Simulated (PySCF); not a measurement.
# C5H9NO2: NMR shifts and electronic excitations in gas and solvents

Aim: compute the NMR shifts and electronic excitations of C5H9NO2 (`[H]/N=C\[C@H]1CCOCO1`), and see what a dielectric continuum does where one was used.

The runs use PySCF 2.14.0, with density-fitted response routines of our own; the level of theory stands in each step. All values are computed, except where a source is named. Atoms are numbered from 0 throughout.

### 1 The molecule as given

17 atoms, charge 0, multiplicity 1; geometry from: GFN2-xTB. The atoms were then displaced at random by about 0.01 Å, so the start is not that level's minimum.

Bonds of the start (Å): N0–C1 1.26, C1–C2 1.53, C2–C3 1.50, C3–C4 1.56, C4–O5 1.43, O5–C6 1.40, C6–O7 1.40, O7–C2 1.43, N0–H8 1.06, C1–H9 1.08, C2–H10 1.09, C3–H11 1.09, C3–H12 1.07, C4–H13 1.11, C4–H14 1.09, C6–H15 1.11, C6–H16 1.12.

### 2 Geometry optimisation at PBE0-D3(BJ)/def2-SVP

Job settings and geometry (Å):

```
{"job": {"xc": "PBE0", "basis": "def2-SVP", "d3": "d3bj", "grid": 1, "shake": 0.01, "kind": "geom"}, "charge": 0, "multiplicity": 1}
N      3.000640    -0.177680     0.434070
C      2.006110    -0.761860    -0.076400
C      0.594730    -0.230030    -0.303190
C     -0.387660    -1.044270     0.487910
C     -1.779490    -0.359940     0.330170
O     -1.683220     1.011720     0.713150
C     -0.697530     1.665370    -0.031030
O      0.584830     1.134800     0.113630
H      2.763960     0.812640     0.722630
H      2.156330    -1.788790    -0.380820
H      0.367780    -0.290260    -1.365010
H     -0.460440    -2.068500     0.126580
H     -0.163740    -1.042470     1.535490
H     -2.545680    -0.791800     1.003010
H     -2.122710    -0.435080    -0.704870
H     -0.663250     2.707810     0.345690
H     -0.987170     1.670170    -1.108870
```

On the command line:

```bash
> OMP_NUM_THREADS=1 python probes_run.py task.json out
```

This one command runs all jobs of the session in turn.

What it wrote:

```text
step   0  E = -400.36917500  max force = 0.041847
step   1  E = -400.37292921  max force = 0.013695
step   2  E = -400.37354907  max force = 0.018117
step   3  E = -400.37528435  max force = 0.010792
step   4  E = -400.37564817  max force = 0.002644
step   5  E = -400.37566105  max force = 0.001325
step   6  E = -400.37567869  max force = 0.000397
step   7  E = -400.37568023  max force = 0.000116
optimisation converged
```

Wall time 68 s (1 thread of Intel Xeon 6975P-C, shared host); peak memory 0.72 GiB.

The steps of the relaxation:

| step | energy from step 0 (eV) | largest force component (eV/Å) |
| --- | --- | --- |
| 0 | 0.0000 | 2.1519 |
| 1 | -0.1022 | 0.7042 |
| 2 | -0.1190 | 0.9316 |
| 3 | -0.1662 | 0.5549 |
| 4 | -0.1761 | 0.1360 |
| 5 | -0.1765 | 0.0681 |
| 6 | -0.1770 | 0.0204 |
| 7 | -0.1770 | 0.0060 |

Distances of close pairs at the start and the end, largest changes first:

| bond | before (Å) | after (Å) | change (Å) |
| --- | --- | --- | --- |
| C3–C4 | 1.559 | 1.521 | -0.038 |
| C3–H12 | 1.071 | 1.102 | +0.030 |
| N0–H8 | 1.058 | 1.029 | -0.029 |
| C2–C3 | 1.501 | 1.528 | +0.027 |
| C2–H10 | 1.087 | 1.114 | +0.027 |
| C1–H9 | 1.082 | 1.105 | +0.023 |
| C2–O7 | 1.427 | 1.406 | -0.021 |
| C4–O5 | 1.427 | 1.407 | -0.020 |

The end geometry stands in the next job.

| at the end point | value |
| --- | --- |
| point group (found at 0.08 Å tolerance) | C1 |
| rotational constants (GHz, main isotopes) | 4.442, 1.560, 1.253 |
| dipole moment (D) | 3.22 |

### 3 Shielding tensors: PBE0/pcSseg-1 in dichloromethane

Job settings and geometry (Å):

```
{"job": {"kind": "nmr", "xc": "PBE0", "basis": "pcSseg-1", "solvent": "dichloromethane", "pop": true}, "charge": 0, "multiplicity": 1}
N      2.941903     0.396944     0.566211
C      2.120894    -0.418026     0.060155
C      0.671688    -0.142077    -0.239499
C     -0.272505    -1.091023     0.497847
C     -1.702940    -0.623654     0.275482
O     -1.828945     0.737138     0.611829
C     -0.947422     1.523156    -0.112277
O      0.387397     1.188055     0.115524
H      2.453602     1.287376     0.732435
H      2.459320    -1.439164    -0.191282
H      0.517744    -0.274107    -1.335066
H     -0.136225    -2.127335     0.150628
H     -0.037901    -1.053743     1.573622
H     -2.415414    -1.179659     0.900860
H     -1.990049    -0.779566    -0.786214
H     -1.081527     2.562731     0.213999
H     -1.166295     1.436415    -1.202204
```

Method: GIAO PBE0/pcSseg-1 NMR shielding, non-relativistic, IEF-PCM dichloromethane.

What it wrote:

```text
coarse grid: 14248 points
cycle   1  E = -400.4517553815  dE =  1.262e+00  |g| = 7.530e-01  |ddm| = 3.629e+00
cycle   2  E = -400.3502733015  dE =  1.015e-01  |g| = 1.064e+00  |ddm| = 1.271e+00
cycle   3  E = -400.5530919947  dE = -2.028e-01  |g| = 1.080e-01  |ddm| = 8.040e-01
cycle   4  E = -400.5550331709  dE = -1.941e-03  |g| = 5.790e-02  |ddm| = 1.046e-01
cycle   5  E = -400.5557240501  dE = -6.909e-04  |g| = 1.184e-02  |ddm| = 4.444e-02
cycle   6  E = -400.5557491111  dE = -2.506e-05  |g| = 4.069e-03  |ddm| = 1.168e-02
cycle   7  E = -400.5557526841  dE = -3.573e-06  |g| = 4.444e-04  |ddm| = 3.213e-03
final grid: 137800 points
cycle   8  E = -400.6243285550  dE = -4.650e-05  |g| = 1.418e-02  |ddm| = 3.694e-02
cycle   9  E = -400.6242965601  dE =  3.199e-05  |g| = 1.978e-02  |ddm| = 2.061e-02
cycle  10  E = -400.6243648198  dE = -6.826e-05  |g| = 1.058e-03  |ddm| = 1.225e-02
cycle  11  E = -400.6243650677  dE = -2.479e-07  |g| = 2.054e-04  |ddm| = 1.087e-03
cycle  12  E = -400.6243650746  dE = -6.849e-09  |g| = 1.137e-04  |ddm| = 2.787e-04
cycle  13  E = -400.6243650770  dE = -2.409e-09  |g| = 3.793e-05  |ddm| = 1.007e-04
cycle  14  E = -400.6243650773  dE = -2.797e-10  |g| = 7.394e-06  |ddm| = 2.982e-05
converged SCF energy = -400.6243650773

GIAO shielding tensors (ppm)
atom      isotropic    diamagn.    paramagn.     s11        s22        s33       span
  0 N      -61.805     327.244    -389.049   -366.908   -102.484    283.976    650.885
  1 C        4.045     252.467    -248.423   -117.728     14.980    114.882    232.610
  2 C      107.245     249.436    -142.191     85.281    105.787    130.667     45.385
  3 C      154.191     251.040     -96.848    143.543    155.702    163.329     19.787
  4 C      117.242     245.781    -128.539     93.605    102.110    156.010     62.405
  5 O      264.940     397.188    -132.248    187.089    278.385    329.346    142.257
  6 C       90.247     242.578    -152.331     67.762     90.765    112.213     44.451
  7 O      260.130     401.460    -141.330    189.645    265.007    325.737    136.092
  8 H       20.972      36.227     -15.255     12.470     20.970     29.475     17.005
  9 H       23.485      28.005      -4.521     21.452     22.062     26.939      5.487
 10 H       27.417      31.991      -4.575     24.115     26.314     31.820      7.705
 11 H       29.819      31.014      -1.195     26.210     27.166     36.081      9.871
 12 H       29.773      31.434      -1.661     26.368     28.490     34.461      8.093
 13 H       27.126      28.309      -1.183     22.750     26.013     32.614      9.864
 14 H       27.592      29.734      -2.142     23.178     27.021     32.576      9.398
 15 H       26.105      27.995      -1.889     21.492     25.503     31.321      9.829
 16 H       26.507      29.477      -2.970     21.707     26.308     31.506      9.799
```

Run time: 23 s. Hardware: 1 thread of Intel Xeon 6975P-C, shared host; peak memory 0.93 GiB.

The references, computed at this level on geometries of the same kind, shield at (ppm): 1H TMS 31.24, 13C TMS 185.3, 15N NH3 268.2, 17O H2O 342.0. Their shielding less the atom's gives the shift. The references are single molecules in the same continuum, so shifts against H2O, NH3, PH3, H3PO4 or CFCl3 are not on the usual liquid scales and can be off by tens of ppm.

| atoms | environment | σ (ppm) | δ (ppm) |
| --- | --- | --- | --- |
| C1 | C=N carbon | 4.0 | 181.3 |
| C6 | sp3 carbon bearing two oxygens | 90.2 | 95.1 |
| C2 | sp3 CH bonded to O | 107.2 | 78.1 |
| C4 | sp3 CH2 bonded to O | 117.2 | 68.1 |
| C3 | sp3 CH2 in a ring | 154.2 | 31.1 |
| H8 | hydrogen on an imine nitrogen | 20.97 | 10.27 |
| H9 | hydrogen on a C=N carbon | 23.48 | 7.76 |
| H15 | hydrogen on an sp3 carbon bearing two oxygens | 26.11 | 5.14 |
| H16 | hydrogen on an sp3 carbon bearing two oxygens | 26.51 | 4.74 |
| H13 | hydrogen on an sp3 CH2 bonded to O | 27.13 | 4.12 |
| H10 | hydrogen on an sp3 CH bonded to O | 27.42 | 3.83 |
| H14 | hydrogen on an sp3 CH2 bonded to O | 27.59 | 3.65 |
| H12 | hydrogen on an sp3 CH2 in a ring | 29.77 | 1.47 |
| H11 | hydrogen on an sp3 CH2 in a ring | 29.82 | 1.42 |
| N0 | imine nitrogen | -61.8 | 330.0 |
| O7 | ether oxygen | 260.1 | 81.9 |
| O5 | ether oxygen | 264.9 | 77.1 |

The run also stored atomic charges by several schemes (e):

| atoms | Mulliken | IAO | Hirshfeld | ESP fit |
| --- | --- | --- | --- | --- |
| N0 | -0.39 | -0.47 | -0.27 | -0.75 |
| C1 | 0.06 | 0.05 | 0.05 | 0.19 |
| C2 | 0.00 | 0.05 | 0.04 | 0.40 |
| C3 | -0.21 | -0.29 | -0.08 | -0.14 |
| C4 | 0.04 | -0.06 | 0.00 | 0.14 |
| O5 | -0.52 | -0.41 | -0.16 | -0.41 |
| C6 | 0.31 | 0.13 | 0.07 | 0.10 |
| O7 | -0.54 | -0.41 | -0.14 | -0.43 |

Mayer bond orders: N0–C1 2.07, C1–C2 1.00, C2–C3 0.99, C3–C4 1.03, C4–O5 0.92, O5–C6 0.98, C6–O7 0.95, O7–C2 0.90.

Ring of atoms C2, C3, C4, O5, C6, O7: NICS(0) -2.6, NICS(1) -1.8, NICS(1)zz 2.2 ppm (means of both faces).

### 4 Nuclear shieldings: PBE0/pcSseg-1 in water

Settings changed since step 3:

```diff
@@ -1,2 +1,2 @@
-{"job": {"kind": "nmr", "xc": "PBE0", "basis": "pcSseg-1", "solvent": "dichloromethane", "pop": true}, "charge": 0, "multiplicity": 1}
+{"job": {"kind": "nmr", "xc": "PBE0", "basis": "pcSseg-1", "solvent": "water", "pop": false}, "charge": 0, "multiplicity": 1}
 N      2.941903     0.396944     0.566211
```

With the program's defaults for keys left out, this is: GIAO PBE0/pcSseg-1 NMR shielding, non-relativistic, IEF-PCM water.

What it wrote:

```text
coarse grid: 14248 points
cycle   1  E = -400.4555732041  dE =  1.258e+00  |g| = 7.494e-01  |ddm| = 3.629e+00
cycle   2  E = -400.3595440319  dE =  9.603e-02  |g| = 1.049e+00  |ddm| = 1.231e+00
cycle   3  E = -400.5555724893  dE = -1.960e-01  |g| = 1.037e-01  |ddm| = 7.726e-01
cycle   4  E = -400.5573557656  dE = -1.783e-03  |g| = 5.527e-02  |ddm| = 9.899e-02
cycle   5  E = -400.5579859890  dE = -6.302e-04  |g| = 1.158e-02  |ddm| = 4.215e-02
cycle   6  E = -400.5580097766  dE = -2.379e-05  |g| = 3.976e-03  |ddm| = 1.128e-02
cycle   7  E = -400.5580131870  dE = -3.410e-06  |g| = 4.281e-04  |ddm| = 3.116e-03
final grid: 137800 points
cycle   8  E = -400.6265734245  dE = -4.645e-05  |g| = 1.418e-02  |ddm| = 3.679e-02
cycle   9  E = -400.6265417686  dE =  3.166e-05  |g| = 1.974e-02  |ddm| = 2.052e-02
cycle  10  E = -400.6266096970  dE = -6.793e-05  |g| = 1.043e-03  |ddm| = 1.212e-02
cycle  11  E = -400.6266099377  dE = -2.407e-07  |g| = 2.083e-04  |ddm| = 1.059e-03
cycle  12  E = -400.6266099446  dE = -6.897e-09  |g| = 1.193e-04  |ddm| = 2.820e-04
cycle  13  E = -400.6266099473  dE = -2.704e-09  |g| = 3.629e-05  |ddm| = 1.017e-04
cycle  14  E = -400.6266099476  dE = -2.515e-10  |g| = 7.320e-06  |ddm| = 2.878e-05
converged SCF energy = -400.6266099476

GIAO shielding tensors (ppm)
atom      isotropic    diamagn.    paramagn.     s11        s22        s33       span
  0 N      -57.312     327.764    -385.076   -356.548    -99.549    284.161    640.709
  1 C        2.799     252.552    -249.754   -118.581     11.466    115.510    234.091
  2 C      107.223     249.370    -142.147     85.252    105.719    130.699     45.448
  3 C      154.208     250.959     -96.751    143.547    155.738    163.340     19.793
  4 C      117.299     245.820    -128.521     93.649    101.997    156.250     62.601
  5 O      266.198     397.456    -131.258    189.026    279.663    329.904    140.878
  6 C       90.363     242.562    -152.199     67.894     90.938    112.256     44.362
  7 O      261.282     401.608    -140.327    191.254    266.290    326.301    135.047
  8 H       21.085      36.367     -15.282     12.872     20.933     29.450     16.578
  9 H       23.432      27.975      -4.542     21.406     22.015     26.876      5.470
 10 H       27.312      31.884      -4.572     24.012     26.182     31.740      7.728
 11 H       29.730      30.902      -1.173     26.099     27.049     36.041      9.942
 12 H       29.801      31.458      -1.657     26.374     28.545     34.484      8.111
 13 H       27.121      28.305      -1.184     22.736     26.007     32.620      9.884
 14 H       27.524      29.674      -2.150     23.120     26.929     32.523      9.403
 15 H       26.106      27.999      -1.893     21.473     25.517     31.329      9.856
 16 H       26.453      29.417      -2.964     21.660     26.239     31.460      9.800
```

Wall time 23 s (1 thread of Intel Xeon 6975P-C, shared host); peak memory 0.96 GiB.

This run: δ C1 182.7, C6 95.1, C2 78.3, C4 68.2, H8 10.15, H9 7.81 ppm.

[end of part 1 of 2]
